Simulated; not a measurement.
# La3Si2F: one candidate of a structure search, part 3 of 3

Aim: relax a trial structure of La3Si2F and see where it ends.

DFT PBE, scalar-relativistic, plane waves, PAW. Earlier steps stand in the parts before.

## Step 4: Relaxation on the finer mesh

The end of the coarse run is made exact in the group found at a tolerance of 0.06 Å and reduced to its primitive cell.

Input file input.yaml:

```yaml
crystal:
  lattice:
    - [-2.9675379258, 2.9675379258, 4.7691342516]
    - [2.9675379258, -2.9675379258, 4.7691342516]
    - [2.9675379258, 2.9675379258, -4.7691342516]
  atoms:
    - { symbol: La, position: [0.5, 0.5, 0.0] }
    - { symbol: La, position: [0.5, 0.0, 0.5] }
    - { symbol: La, position: [0.0, 0.5, 0.5] }
    - { symbol: Si, position: [0.2246947282, 0.2246947282, 0.0] }
    - { symbol: Si, position: [0.7753052718, 0.7753052718, 0.0] }
    - { symbol: F, position: [0.0, 0.0, 0.0] }
basis:
  ecutwfc: 420
kpoints:
  mp_grid: { grid: [10, 10, 10] }
hamiltonian:
  xc: pbe
scf:
  occupations: { method: gaussian, width: 0.1 }
output:
  forces: true
  stress: true
  eigenvalues: true
  write_density: true
  write_potential: true
  elf: true
  volumetric_format: npy
relax:
  adjacent_minimum: "off"
  f_tol: 0.01
  max_steps: 80
  cell: { stress_tol: 0.05 }
```

On the command line:

```sh
> dft run input.yaml --threads 1 --pin off --max-ram 2560MiB --backend cpu --events-out ev --progress --plain --runs-dir out
```

Log:

```text
Warning: RAYON_NUM_THREADS=1 ignored (pool sized by the plan → 1); use --threads N
[... 10 set-up lines as earlier in the session ...]
Crystal: 6 atoms, lattice volume = 167.993 Å³
Basis set: ecut = 420 eV, 3283 PW (Γ), exchange–correlation on 90×90×90 points (8 copies of the dense FFT grid, shifted against one another)
Bands: 30, of which v1, the nominal top of the filled ones, is band 24 counted from 1 (23 counted from 0)
[... 1 set-up line as earlier in the session ...]
Space group: I4/mmm (ITA 139), of the structure as read, at distance tolerance 5.5e-5 Å
k-points: 102 of 1000
[... 10 set-up lines as earlier in the session ...]
SCF iter   1: F=—  HF=-20826.876618 eV  |F-HF|=—  |Δ(HF+E_count)|=         —  Δρ=7.37e-3  dr2=1.46e-1  ethr=1.77e-3  ⟨swp⟩=6.1  Hψ=15259  notcnv=0
preconditioner: auto → Kerker (q_TF=auto, 2.214 Å⁻¹)  [metal: Δε(μ)=0.007 eV  Ē_g=9.734 eV  σ=0.100 eV  W_gap=0.04  n_scr=26 (ndim 8)  ℏωp=17.5 eV  f_vac=0.000  D(μ)=5.21/eV (n_scr^D=34)]
SCF iter   2: F=—  HF=-20826.854830 eV  |F-HF|=—  |Δ(HF+E_count)|=   2.18e-2  Δρ=3.53e-3  dr2=2.88e-2  ethr=3.04e-4  ⟨swp⟩=4.4  Hψ=7297  notcnv=0  defer=66
SCF iter   3: F=—  HF=-20826.851247 eV  |F-HF|=—  |Δ(HF+E_count)|=   3.58e-3  Δρ=1.23e-3  dr2=3.30e-3  ethr=5.99e-5  ⟨swp⟩=2.4  Hψ=5652  notcnv=0  defer=67
SCF iter   4: F=—  HF=-20826.851407 eV  |F-HF|=—  |Δ(HF+E_count)|=   1.60e-4  Δρ=6.99e-4  dr2=8.64e-4  ethr=6.88e-6  ⟨swp⟩=2.1  Hψ=4573  notcnv=0  defer=67
SCF iter   5: F=—  HF=-20826.851344 eV  |F-HF|=—  |Δ(HF+E_count)|=   6.32e-5  Δρ=3.94e-4  dr2=2.26e-4  ethr=1.80e-6  ⟨swp⟩=2.0  Hψ=5036  notcnv=0  defer=67
SCF iter   6: F=—  HF=-20826.851313 eV  |F-HF|=—  |Δ(HF+E_count)|=   3.07e-5  Δρ=1.28e-4  dr2=5.25e-5  ethr=4.71e-7  ⟨swp⟩=2.0  Hψ=4990  notcnv=0  defer=67
SCF iter   7: F=—  HF=-20826.851383 eV  |F-HF|=—  |Δ(HF+E_count)|=   6.98e-5  Δρ=4.10e-5  dr2=8.14e-6  ethr=1.09e-7  ⟨swp⟩=2.0  Hψ=4527  notcnv=0  defer=66
SCF iter   8: F=—  HF=-20826.851382 eV  |F-HF|=—  |Δ(HF+E_count)|=   5.94e-7  Δρ=1.42e-5  dr2=7.37e-7  ethr=1.70e-8  ⟨swp⟩=2.0  Hψ=4993  notcnv=0  defer=66
SCF iter   9: F=-20826.851382 eV  HF=-20826.851382 eV  |F-HF|=7.41e-9  |Δ(HF+E_count)|=   4.13e-8  Δρ=3.58e-6  dr2=2.93e-8  ethr=2.08e-10  ⟨swp⟩=19.1  Hψ=31536  notcnv=0
SCF 1 converged in 9 iterations: F = -20826.851382 eV  dr2 = 2.93e-8
relax step   1: F+E_penalty+E_count = -20826.85138247 eV  Δ(F+E_penalty+E_count) = +0.000e0 eV  max|allowed force component| = 3.556e-2 eV/Å  Δτ_max = 0.0000 Å  P = +0.730 GPa  Ω = 167.993 Å³  (9 SCF iters, dr2 threshold 1.00e-7 eV, accepted)
Crystal: 6 atoms, lattice volume = 172.456 Å³
Basis set: ecut = 420 eV, 3361 PW (Γ), exchange–correlation on 90×90×90 points (8 copies of the dense FFT grid, shifted against one another)
[... 2 set-up lines as earlier in the session ...]
iter 1 solved again at ethr=4.12e-4 eV; its pass at ethr=3.10e-3 eV (dr2=1.98e-1 eV) is discarded
SCF iter   1: F=—  HF=-20826.891002 eV  |F-HF|=—  |Δ(HF+E_count)|=         —  Δρ=6.07e-3  dr2=2.04e-1  ethr=4.12e-4  ⟨swp⟩=1.1  Hψ=20324  notcnv=0
preconditioner: auto → Kerker (q_TF=auto, 2.205 Å⁻¹)  [metal: Δε(μ)=0.002 eV  Ē_g=4.661 eV  σ=0.100 eV  W_gap=0.01  n_scr=26 (ndim 8)  ℏωp=13.3 eV  f_vac=0.000  D(μ)=5.55/eV (n_scr^D=34)]
SCF iter   2: F=—  HF=-20826.861713 eV  |F-HF|=—  |Δ(HF+E_count)|=   2.93e-2  Δρ=2.85e-3  dr2=1.54e-2  ethr=4.12e-4  ⟨swp⟩=3.2  Hψ=4963  notcnv=0
SCF iter   3: F=—  HF=-20826.858634 eV  |F-HF|=—  |Δ(HF+E_count)|=   3.08e-3  Δρ=9.82e-4  dr2=5.90e-3  ethr=3.22e-5  ⟨swp⟩=2.1  Hψ=5438  notcnv=0  defer=5
SCF iter   4: F=—  HF=-20826.857312 eV  |F-HF|=—  |Δ(HF+E_count)|=   1.32e-3  Δρ=5.35e-4  dr2=6.37e-4  ethr=1.23e-5  ⟨swp⟩=2.0  Hψ=4057  notcnv=0  defer=5
SCF iter   5: F=—  HF=-20826.857162 eV  |F-HF|=—  |Δ(HF+E_count)|=   1.50e-4  Δρ=1.58e-4  dr2=6.29e-5  ethr=1.33e-6  ⟨swp⟩=2.0  Hψ=5224  notcnv=0  defer=5
SCF iter   6: F=—  HF=-20826.857240 eV  |F-HF|=—  |Δ(HF+E_count)|=   7.80e-5  Δρ=5.77e-5  dr2=7.21e-6  ethr=1.31e-7  ⟨swp⟩=2.0  Hψ=4612  notcnv=0  defer=5
SCF iter   7: F=—  HF=-20826.857239 eV  |F-HF|=—  |Δ(HF+E_count)|=   8.28e-7  Δρ=1.66e-5  dr2=7.96e-7  ethr=1.50e-8  ⟨swp⟩=2.0  Hψ=5202  notcnv=0  defer=5
SCF iter   8: F=-20826.857239 eV  HF=-20826.857239 eV  |F-HF|=3.62e-8  |Δ(HF+E_count)|=   1.55e-7  Δρ=5.19e-6  dr2=8.40e-8  ethr=1.25e-9  ⟨swp⟩=18.3  Hψ=31882  notcnv=0
SCF 2 converged in 8 iterations: F = -20826.857239 eV  dr2 = 8.40e-8
relax step   2: F+E_penalty+E_count = -20826.85723911 eV  Δ(F+E_penalty+E_count) = -5.857e-3 eV  max|allowed force component| = 9.963e-5 eV/Å  Δτ_max = 0.0093 Å  P = -0.217 GPa  Ω = 172.456 Å³  energy of the carried Pulay correction = -2.148e-3 eV  (8 SCF iters, dr2 threshold 6.00e-7 eV, accepted)
Crystal: 6 atoms, lattice volume = 171.801 Å³
Basis set: ecut = 420 eV, 3343 PW (Γ), exchange–correlation on 90×90×90 points (8 copies of the dense FFT grid, shifted against one another)
iter 1 solved again at ethr=8.63e-6 eV; its pass at ethr=3.10e-3 eV (dr2=4.14e-3 eV) is discarded
SCF iter   1: F=—  HF=-20826.859172 eV  |F-HF|=—  |Δ(HF+E_count)|=         —  Δρ=9.03e-4  dr2=4.25e-3  ethr=8.63e-6  ⟨swp⟩=1.6  Hψ=17268  notcnv=0
preconditioner: auto → Kerker (q_TF=auto, 2.206 Å⁻¹)  [metal: Δε(μ)=0.011 eV  Ē_g=4.552 eV  σ=0.100 eV  W_gap=0.06  n_scr=26 (ndim 8)  ℏωp=13.3 eV  f_vac=0.000  D(μ)=5.97/eV (n_scr^D=58)]
SCF iter   2: F=—  HF=-20826.858515 eV  |F-HF|=—  |Δ(HF+E_count)|=   6.57e-4  Δρ=4.60e-4  dr2=5.67e-4  ethr=8.63e-6  ⟨swp⟩=2.0  Hψ=3830  notcnv=0
SCF iter   3: F=—  HF=-20826.858478 eV  |F-HF|=—  |Δ(HF+E_count)|=   3.68e-5  Δρ=1.70e-4  dr2=1.93e-4  ethr=1.18e-6  ⟨swp⟩=2.0  Hψ=4237  notcnv=0
SCF iter   4: F=—  HF=-20826.858431 eV  |F-HF|=—  |Δ(HF+E_count)|=   4.68e-5  Δρ=8.06e-5  dr2=1.61e-5  ethr=4.03e-7  ⟨swp⟩=2.0  Hψ=3984  notcnv=0
SCF iter   5: F=—  HF=-20826.858428 eV  |F-HF|=—  |Δ(HF+E_count)|=   3.48e-6  Δρ=2.78e-5  dr2=2.30e-6  ethr=3.35e-8  ⟨swp⟩=2.1  Hψ=5275  notcnv=0
SCF iter   6: F=-20826.858427 eV  HF=-20826.858427 eV  |F-HF|=1.93e-7  |Δ(HF+E_count)|=   2.19e-7  Δρ=1.15e-5  dr2=2.98e-7  ethr=1.25e-9  ⟨swp⟩=16.5  Hψ=31179  notcnv=0
SCF 3 converged in 6 iterations: F = -20826.858427 eV  dr2 = 2.98e-7
  Residual-converged pass: ⟨swp⟩=1.0  Hψ=3471  notcnv=0  max |occ|·‖R‖ = 7.0e-9 eV (tolerance 1.0e-8 eV)  dr2=2.98e-7  dr2_onsite=5.32e-8  max |Δocc| = 3.4e-10
relax step   3: F+E_penalty+E_count = -20826.85842725 eV  Δ(F+E_penalty+E_count) = -1.188e-3 eV  max|allowed force component| = 4.095e-2 eV/Å  Δτ_max = 0.0024 Å  P = -0.058 GPa  Ω = 171.801 Å³  energy of the carried Pulay correction = -1.836e-3 eV  (6 SCF iters, dr2 threshold 6.00e-7 eV, accepted)
[... 10 lines left out ...]
relax step   4: F+E_penalty+E_count = -20826.85927397 eV  Δ(F+E_penalty+E_count) = -8.467e-4 eV  max|allowed force component| = 3.530e-2 eV/Å  Δτ_max = 0.0050 Å  P = +0.005 GPa  Ω = 171.643 Å³  energy of the carried Pulay correction = -1.761e-3 eV  (6 SCF iters, dr2 threshold 1.05e-7 eV, accepted)
[... 13 lines left out ...]
relax step   5: F+E_penalty+E_count = -20826.86052135 eV  Δ(F+E_penalty+E_count) = -1.247e-3 eV  max|allowed force component| = 7.682e-4 eV/Å  Δτ_max = 0.0229 Å  P = +0.085 GPa  Ω = 171.941 Å³  energy of the carried Pulay correction = -1.903e-3 eV  (8 SCF iters, dr2 threshold 7.79e-8 eV, accepted)
[... 10 lines left out ...]
relax step   6: F+E_penalty+E_count = -20826.86053061 eV  Δ(F+E_penalty+E_count) = -9.266e-6 eV  max|allowed force component| = 1.899e-3 eV/Å  Δτ_max = 0.0028 Å  P = +0.016 GPa  Ω = 172.163 Å³  energy of the carried Pulay correction = -2.008e-3 eV  (6 SCF iters, dr2 threshold 4.41e-8 eV, accepted)
[... 12 lines left out ...]
relax step   7: F+E_penalty+E_count = -20826.86339393 eV  Δ(F+E_penalty+E_count) = -2.863e-3 eV  max|allowed force component| = 2.086e-3 eV/Å  Δτ_max = 0.0000 Å  P = +0.048 GPa  Ω = 172.163 Å³  stress off target by 6.41e-2 GPa  SCF on the basis re-selected at this cell (its energy is not comparable with the rows above)  (7 SCF iters)
[... 13 lines left out ...]
relax step   8: F+E_penalty+E_count = -20826.86332547 eV  Δ(F+E_penalty+E_count) = +6.846e-5 eV  max|allowed force component| = 2.032e-3 eV/Å  Δτ_max = 0.0031 Å  P = +0.008 GPa  Ω = 172.486 Å³  energy of the carried Pulay correction = -1.799e-4 eV  (7 SCF iters, dr2 threshold 1.03e-8 eV, accepted)
iter 1 solved again at ethr=2.08e-7 eV; its pass at ethr=3.10e-3 eV (dr2=1.00e-4 eV) is discarded
SCF iter   1: F=—  HF=-20826.863428 eV  |F-HF|=—  |Δ(HF+E_count)|=         —  Δρ=9.53e-6  dr2=2.79e-8  ethr=2.08e-7  ⟨swp⟩=6.5  Hψ=27297  notcnv=0
eigensolver tolerance schedule: the retry pair's looser diagonalisation over-reported the residual by 3579.65 of it (diagonalisation noise at 0.32 of the residual, at the tolerance the schedule requests for it); recorded, not acted on — ethr = c·dr2/N_el stays at c = 1.0e-1
preconditioner: auto → Kerker (q_TF=auto, 2.204 Å⁻¹)  [metal: Δε(μ)=0.003 eV  Ē_g=4.633 eV  σ=0.100 eV  W_gap=0.02  n_scr=26 (ndim 8)  ℏωp=13.3 eV  f_vac=0.000  D(μ)=5.95/eV (n_scr^D=58)]
SCF iter   2: F=—  HF=-20826.863505 eV  |F-HF|=—  |Δ(HF+E_count)|=   7.68e-5  Δρ=4.38e-6  dr2=1.24e-8  ethr=5.82e-11  ⟨swp⟩=3.6  Hψ=8013  notcnv=0
SCF iter   3: F=—  HF=-20826.863505 eV  |F-HF|=—  |Δ(HF+E_count)|=   3.30e-8  Δρ=2.20e-6  dr2=3.13e-9  ethr=2.57e-11  ⟨swp⟩=2.0  Hψ=3541  notcnv=0
SCF iter   4: F=—  HF=-20826.863505 eV  |F-HF|=—  |Δ(HF+E_count)|=   8.67e-9  Δρ=3.25e-7  dr2=4.49e-10  ethr=6.53e-12  ⟨swp⟩=2.0  Hψ=5064  notcnv=0
SCF iter   5: F=—  HF=-20826.863505 eV  |F-HF|=—  |Δ(HF+E_count)|=  4.37e-11  Δρ=1.53e-7  dr2=1.04e-10  ethr=1.00e-12  ⟨swp⟩=2.3  Hψ=3990  notcnv=0
SCF iter   6: F=-20826.863505 eV  HF=-20826.863505 eV  |F-HF|=3.64e-12  |Δ(HF+E_count)|=  7.28e-12  Δρ=5.07e-8  dr2=8.88e-12  ethr=1.00e-12  ⟨swp⟩=9.7  Hψ=17308  notcnv=0
SCF 9 converged in 6 iterations: F = -20826.863505 eV  dr2 = 8.88e-12
relax step   9: F+E_penalty+E_count = -20826.86350527 eV  Δ(F+E_penalty+E_count) = -1.798e-4 eV  max|allowed force component| = 2.029e-3 eV/Å  Δτ_max = 0.0000 Å  P = +0.008 GPa  Ω = 172.486 Å³  stress off target by 9.67e-3 GPa  SCF on the basis re-selected at this cell (its energy is not comparable with the rows above)  (6 SCF iters)
basis re-selected at this cell: Δ(F+E_penalty+E_count) = -1.798e-4 eV, ΔP = +0.001 GPa vs the last step (what re-selecting the basis moved, of the pressure what is left beyond the Pulay correction that the steps carried, after the strain that the cell walked since its last selection, with what the two solves' SCF thresholds leave and, on support functions, any second-order correction that the steps lacked; it is no measure of the basis error at this ecutwfc). This SCF's stress stands 9.67e-3 GPa from its target on what of the cell is left free (relax.cell.stress_tol is 5.00e-2 GPa) and its largest allowed force component is 2.03e-3 eV/Å (relax.f_tol is 1.00e-2 eV/Å): within both
SCF converged after 6 iterations
Free energy (F): -20826.863505 eV
Harris-Foulkes:  -20826.863505 eV  (|F-HF|=3.64e-12)
Internal energy: -20826.833738 eV  (E = F + TS)
E sigma→0 (E₀):  -20826.848622 eV
Entropy (-TS):   -0.029767 eV (-4.961 meV/atom)
Fermi energy:    8.711912 eV
--- Per-component energies (eV) ---
  E_band       = -215.804249
  E_kinetic    = 865.752476
  E_local      = -2165.988373  (includes V_loc(G=0)·N_el)
  E_nonlocal   = 412.901657
  E_hartree    = 783.690820
  E_xc         = -606.717005
  E_vxc        = -636.617442  (∫ρ·V_xc dr)
  E_paw        = -17474.104122  (= ΣΔE_a)
  E_vpaw       = -259.236219  (= ΣTr[D̂ρ^β])
  E_aug_tail   = 0.002043  (compensation charges beyond the density's cutoff)
  E_ewald      = -2642.371233
  E_smearing   = -0.029767  (= −TS)
  E_closure    = -0.000000  (closes the sum)
  Σ components = -20826.863505   (vs F -20826.863505, Δ=0.00e0)
--- Forces (eV/Å), atoms counted from 1 ---
  atom   1  La    -0.00000000     0.00000000     0.00000000
  atom   2  La    -0.00000000     0.00000000     0.00000000
  atom   3  La     0.00000000     0.00000000     0.00000000
  atom   4  Si     0.00000000     0.00000000    -0.00202860
  atom   5  Si    -0.00000000     0.00000000     0.00202860
  atom   6  F      0.00000000     0.00000000     0.00000000
  max |Σ_I F_I| component: 1.39e-17 eV/Å
--- Stress (GPa, compression-positive) ---
        0.009673       0.000000       0.000000
        0.000000       0.009673      -0.000000
        0.000000      -0.000000       0.006133
  P = ⅓ Tr σ = 0.0085 GPa (0.085 kbar)
--- Band table (eV; the first three rows and the last of 102) ---
  k-point 0: bands = ["-24.7048", "-24.5677", "-23.1076", "-17.1461", "-9.5900", "-9.5900", "-8.3920", "-8.2863", "-8.2863", "-8.2806", "-7.3460", "-5.8426", "-5.8426", "-0.7685", "1.4806", "1.5718", "1.5718", "4.7009", "5.8809", "5.8809", "6.6615", "7.5092", "7.9970", "8.6645", "9.3317", "9.3317", "9.6876", "9.8818", "9.8818", "10.0568"]
  k-point 1: bands = ["-24.6949", "-24.5697", "-23.1208", "-17.1479", "-9.5215", "-9.5206", "-8.3794", "-8.2941", "-8.2838", "-8.2751", "-7.3600", "-5.9520", "-5.9499", "-0.7779", "1.4581", "1.5431", "1.6109", "4.6059", "5.9389", "6.0940", "6.7759", "7.6106", "8.1620", "8.6661", "8.9096", "9.3503", "9.8518", "9.8714", "9.8715", "9.9845"]
  k-point 2: bands = ["-24.6680", "-24.5748", "-23.1564", "-17.1528", "-9.3231", "-9.3192", "-8.3448", "-8.3143", "-8.2920", "-8.2454", "-7.3985", "-6.2542", "-6.2478", "-0.8021", "1.3958", "1.4666", "1.7227", "4.4344", "6.0981", "6.6096", "7.0278", "7.7762", "8.2511", "8.6089", "9.0879", "9.3541", "9.7006", "9.8004", "9.8353", "9.9308"]
  k-point 101: bands = ["-24.7016", "-24.5705", "-23.1079", "-17.1459", "-9.5960", "-9.5960", "-8.4989", "-8.2848", "-8.2848", "-8.2110", "-7.3267", "-5.8415", "-5.8415", "-0.8386", "1.5617", "1.5617", "2.3900", "3.8811", "6.8699", "7.2929", "7.6209", "7.6209", "7.6588", "7.6588", "8.0266", "8.2015", "8.7511", "8.7511", "9.0307", "9.8687"]
--- Relaxed structure (7 steps of the walk, 7 accepted, 2 SCFs on fresh bases) ---
  F+E_penalty+E_count = -20826.86350527 eV   max|allowed force component| = 2.029e-3 eV/Å   (the final SCF, on the basis selected at the relaxed cell)
  cell:  # Å, volume = 172.4860 Å³
    - [-3.017856339866562, 3.017856339866562, 4.734746552797022]
    - [3.017856339866562, -3.017856339866562, 4.734746552797022]
    - [3.017856339866562, 3.017856339866562, -4.734746552797022]
  atoms:
    - { symbol: La, position: [0.5, 0.5, -5.142559336462291e-34] }
    - { symbol: La, position: [0.5000000000000001, -3.031164191199577e-20, 0.5000000000000001] }
    - { symbol: La, position: [-3.0311641911995956e-20, 0.5000000000000001, 0.5000000000000001] }
    - { symbol: Si, position: [0.22101452633823965, 0.22101452633823965, -2.2939407989667194e-34] }
    - { symbol: Si, position: [0.7789854736617604, 0.7789854736617604, -4.979415641546762e-34] }
    - { symbol: F, position: [-3.0311641911995956e-20, -3.031164191199587e-20, 5.125235112113729e-35] }
```

It took 18 min on 1 thread of AMD EPYC (Zen 3), shared host; peak memory 0.76 GiB.

The steps of the relaxation:

| step | energy from step 1 (eV/cell) | largest force component (eV/Å) | pressure (GPa) | volume (Å³) |
| --- | --- | --- | --- | --- |
| 1 | 0.0000 | 0.0356 | 0.73 | 167.99 |
| 2 | -0.0059 | 0.0001 | -0.22 | 172.46 |
| 3 | -0.0070 | 0.0409 | -0.06 | 171.80 |
| 4 | -0.0079 | 0.0353 | 0.00 | 171.64 |
| 5 | -0.0091 | 0.0008 | 0.08 | 171.94 |
| 6 | -0.0091 | 0.0019 | 0.02 | 172.16 |
| 7 | -0.0120 | 0.0021 | 0.05 | 172.16 |
| 8 | -0.0119 | 0.0020 | 0.01 | 172.49 |
| 9 | -0.0121 | 0.0020 | 0.01 | 172.49 |

Step 1 is the start. Steps 7, 9 each repeat the geometry before them on a plane-wave basis chosen anew, so the energy can jump there without any move.

Lengths and angles in the start's conventional setting:

|  | before | after | change |
| --- | --- | --- | --- |
| a (Å) | 5.935 | 6.036 | +1.7 % |
| b (Å) | 5.935 | 6.036 | +1.7 % |
| c (Å) | 9.538 | 9.469 | -0.7 % |
| volume (Å³/atom) | 28.00 | 28.75 | +2.7 % |
| shortest distance (Å) | 2.143 | 2.093 | -2.3 % |
| space group (0.01 Å) | I4/mmm | I4/mmm | same |

The run keeps the 16 symmetry operations of the start, so it could not have lowered the symmetry.

The maps below are laid out on this run's own conventional cell (a, b, c = 6.036, 6.036, 9.469 Å).

Density in a lattice plane of the grid's cell (edges 6.04 and 9.47 Å, at 0.000 of the third edge), which holds La and Si and F.

Ten even steps from ' ' (0.03 e/Å³) to '@' (14.05 e/Å³):
```
--..          ......          ..
                                
                                
                                
                                
                                
                                
                                
....          ......          ..
  ....      ....  ....      ....
....          ......          ..
                                
                                
                                
                                
                                
                                
                                
--..          ......          ..
@@==        ....  ....        ==
```
Columns run along the first of these edges and rows up along the second, over one cell in 16 and 20 even steps from the bottom left corner. Atoms in the plane (fractional): La at (0.00, 0.50), La at (0.50, 0.50), La at (0.50, 0.00), Si at (0.00, 0.22), Si at (0.00, 0.78), F at (0.00, 0.00).

ELF in the same plane.

Ten even steps from ' ' (0.02) to '@' (0.84):
```
%%%%++..  ++@@%%++%%@@++  ..++@@
==--::..  ..**@@@@@@**..  ..::--
++**####==..  ..::..  ..==####**
##++@@@@##--..      ..--##@@@@++
++**@@@@%%==::      ::==%%@@@@**
##%%%%%%**--..      ..--**%%%%%%
++==----::..  ..::..  ..::----==
%%##==::....++@@@@@@++....::==##
++%%@@==::==@@%%++%%@@==::==@@%%
  --@@**::**@@--  --@@**::**@@--
++%%@@==::==@@%%++%%@@==::==@@%%
%%##==::....++@@@@@@++....::==##
++==----::..  ..::..  ..::----==
##%%%%%%**--..      ..--**%%%%%%
++**@@@@%%==::      ::==%%@@@@**
##++@@@@##--..      ..--##@@@@++
++**####==..  ..::..  ..==####**
==--::..  ..**@@@@@@**..  ..::--
%%@@++..  ++@@%%++%%@@++  ..++%%
++%%%%::  **@@--  --@@**  ::%%%%
```
Columns run along the first of these edges and rows up along the second, over one cell in 16 and 20 even steps from the bottom left corner. Atoms in the plane (fractional): La at (0.00, 0.50), La at (0.50, 0.50), La at (0.50, 0.00), Si at (0.00, 0.22), Si at (0.00, 0.78), F at (0.00, 0.00).

Both are smooth fields of the valence electrons: close to the nuclei they are not physical.

The highest ELF values outside the cores: 0.87 beside Si, off the lines to its neighbours, 1.0 Å from Si; 0.82 in the shell around F, 0.6 Å from F.

## Step 5: Variant: ecutrho_ratio 12

Input file input.yaml:

```yaml
crystal:
  lattice:
    - [-3.0178563399, 3.0178563399, 4.7347465528]
    - [3.0178563399, -3.0178563399, 4.7347465528]
    - [3.0178563399, 3.0178563399, -4.7347465528]
  atoms:
    - { symbol: La, position: [0.5, 0.5, 0.0] }
    - { symbol: La, position: [0.5, 0.0, 0.5] }
    - { symbol: La, position: [0.0, 0.5, 0.5] }
    - { symbol: Si, position: [0.2210145263, 0.2210145263, 0.0] }
    - { symbol: Si, position: [0.7789854737, 0.7789854737, 0.0] }
    - { symbol: F, position: [0.0, 0.0, 0.0] }
basis:
  ecutwfc: 420
  ecutrho_ratio: 12
kpoints:
  mp_grid: { grid: [10, 10, 10] }
hamiltonian:
  xc: pbe
scf:
  occupations: { method: gaussian, width: 0.1 }
output:
  forces: true
  eigenvalues: true
  stress: true
```

On the command line:

```sh
> dft run input.yaml --threads 1 --pin off --max-ram 2560MiB --backend cpu --events-out ev --progress --plain --runs-dir out
```

Log, cut to the lines that bear on the results:

```text
Warning: RAYON_NUM_THREADS=1 ignored (pool sized by the plan → 1); use --threads N
[...]
[... 5 set-up lines as earlier in the session ...]
[...]
Crystal: 6 atoms, lattice volume = 172.486 Å³
[...]
  atom   3  La     0.00000000     0.00000000     0.00000000
  atom   4  Si     0.00000000    -0.00000000    -0.00199635
  atom   5  Si    -0.00000000    -0.00000000     0.00199635
  atom   6  F     -0.00000000     0.00000000     0.00000000
[...]
--- Stress (GPa, compression-positive) ---
        0.009677      -0.000000       0.000000
       -0.000000       0.009677       0.000000
        0.000000      -0.000000       0.005927
  P = ⅓ Tr σ = 0.0084 GPa (0.084 kbar)
--- Band table (eV; the first three rows and the last of 102) ---
[...]
```

Run time: 1.9 min. Hardware: 1 thread of AMD EPYC (Zen 3), shared host; peak memory 1 GiB.

| run | ending | energy change | pressure (GPa) | gap (eV) | force (eV/Å) | cycles | time |
| --- | --- | --- | --- | --- | --- | --- | --- |
| step 4 | converged | 0 | 0.0 | 0.00 | 0.00 | - | 18 min |
| variant | converged | 0.0 meV/atom | 0.0 | 0.00 | 0.00 | 9 | 1.9 min |

Changing the numerical grids leaves the energy as it was (0.0 meV/atom).

## Step 6: Results

What follows sums up all 3 parts. Changes of volume or cell count from the first structure of part 1.

| quantity | value |
| --- | --- |
| symmetry at the end (tolerance 0.05 Å) | space group I4/mmm (No. 139) |
| conventional cell | a = 6.036 Å, b = 6.036 Å, c = 9.469 Å, α = 90.00°, β = 90.00°, γ = 90.00° |
| volume | 28.75 Å³/atom |
| energy over the elements (uncorrected; H, N, O, F and Cl as molecules) | +0.11 eV/atom |
| gap on the mesh | none (metal) |

What this shows: The space group I4/mmm (No. 139) is kept, and the volume per atom grows by 31.8 % from the first guess. The formation energy is positive, so the separate elements lie lower. No finished test with a distortion of lower symmetry is shown, so the end may be a saddle point. The runs treat La without spin-orbit coupling. Where forces pass 15 eV/Å atoms stand far too close, the PAW spheres overlap strongly and those numbers are rough.
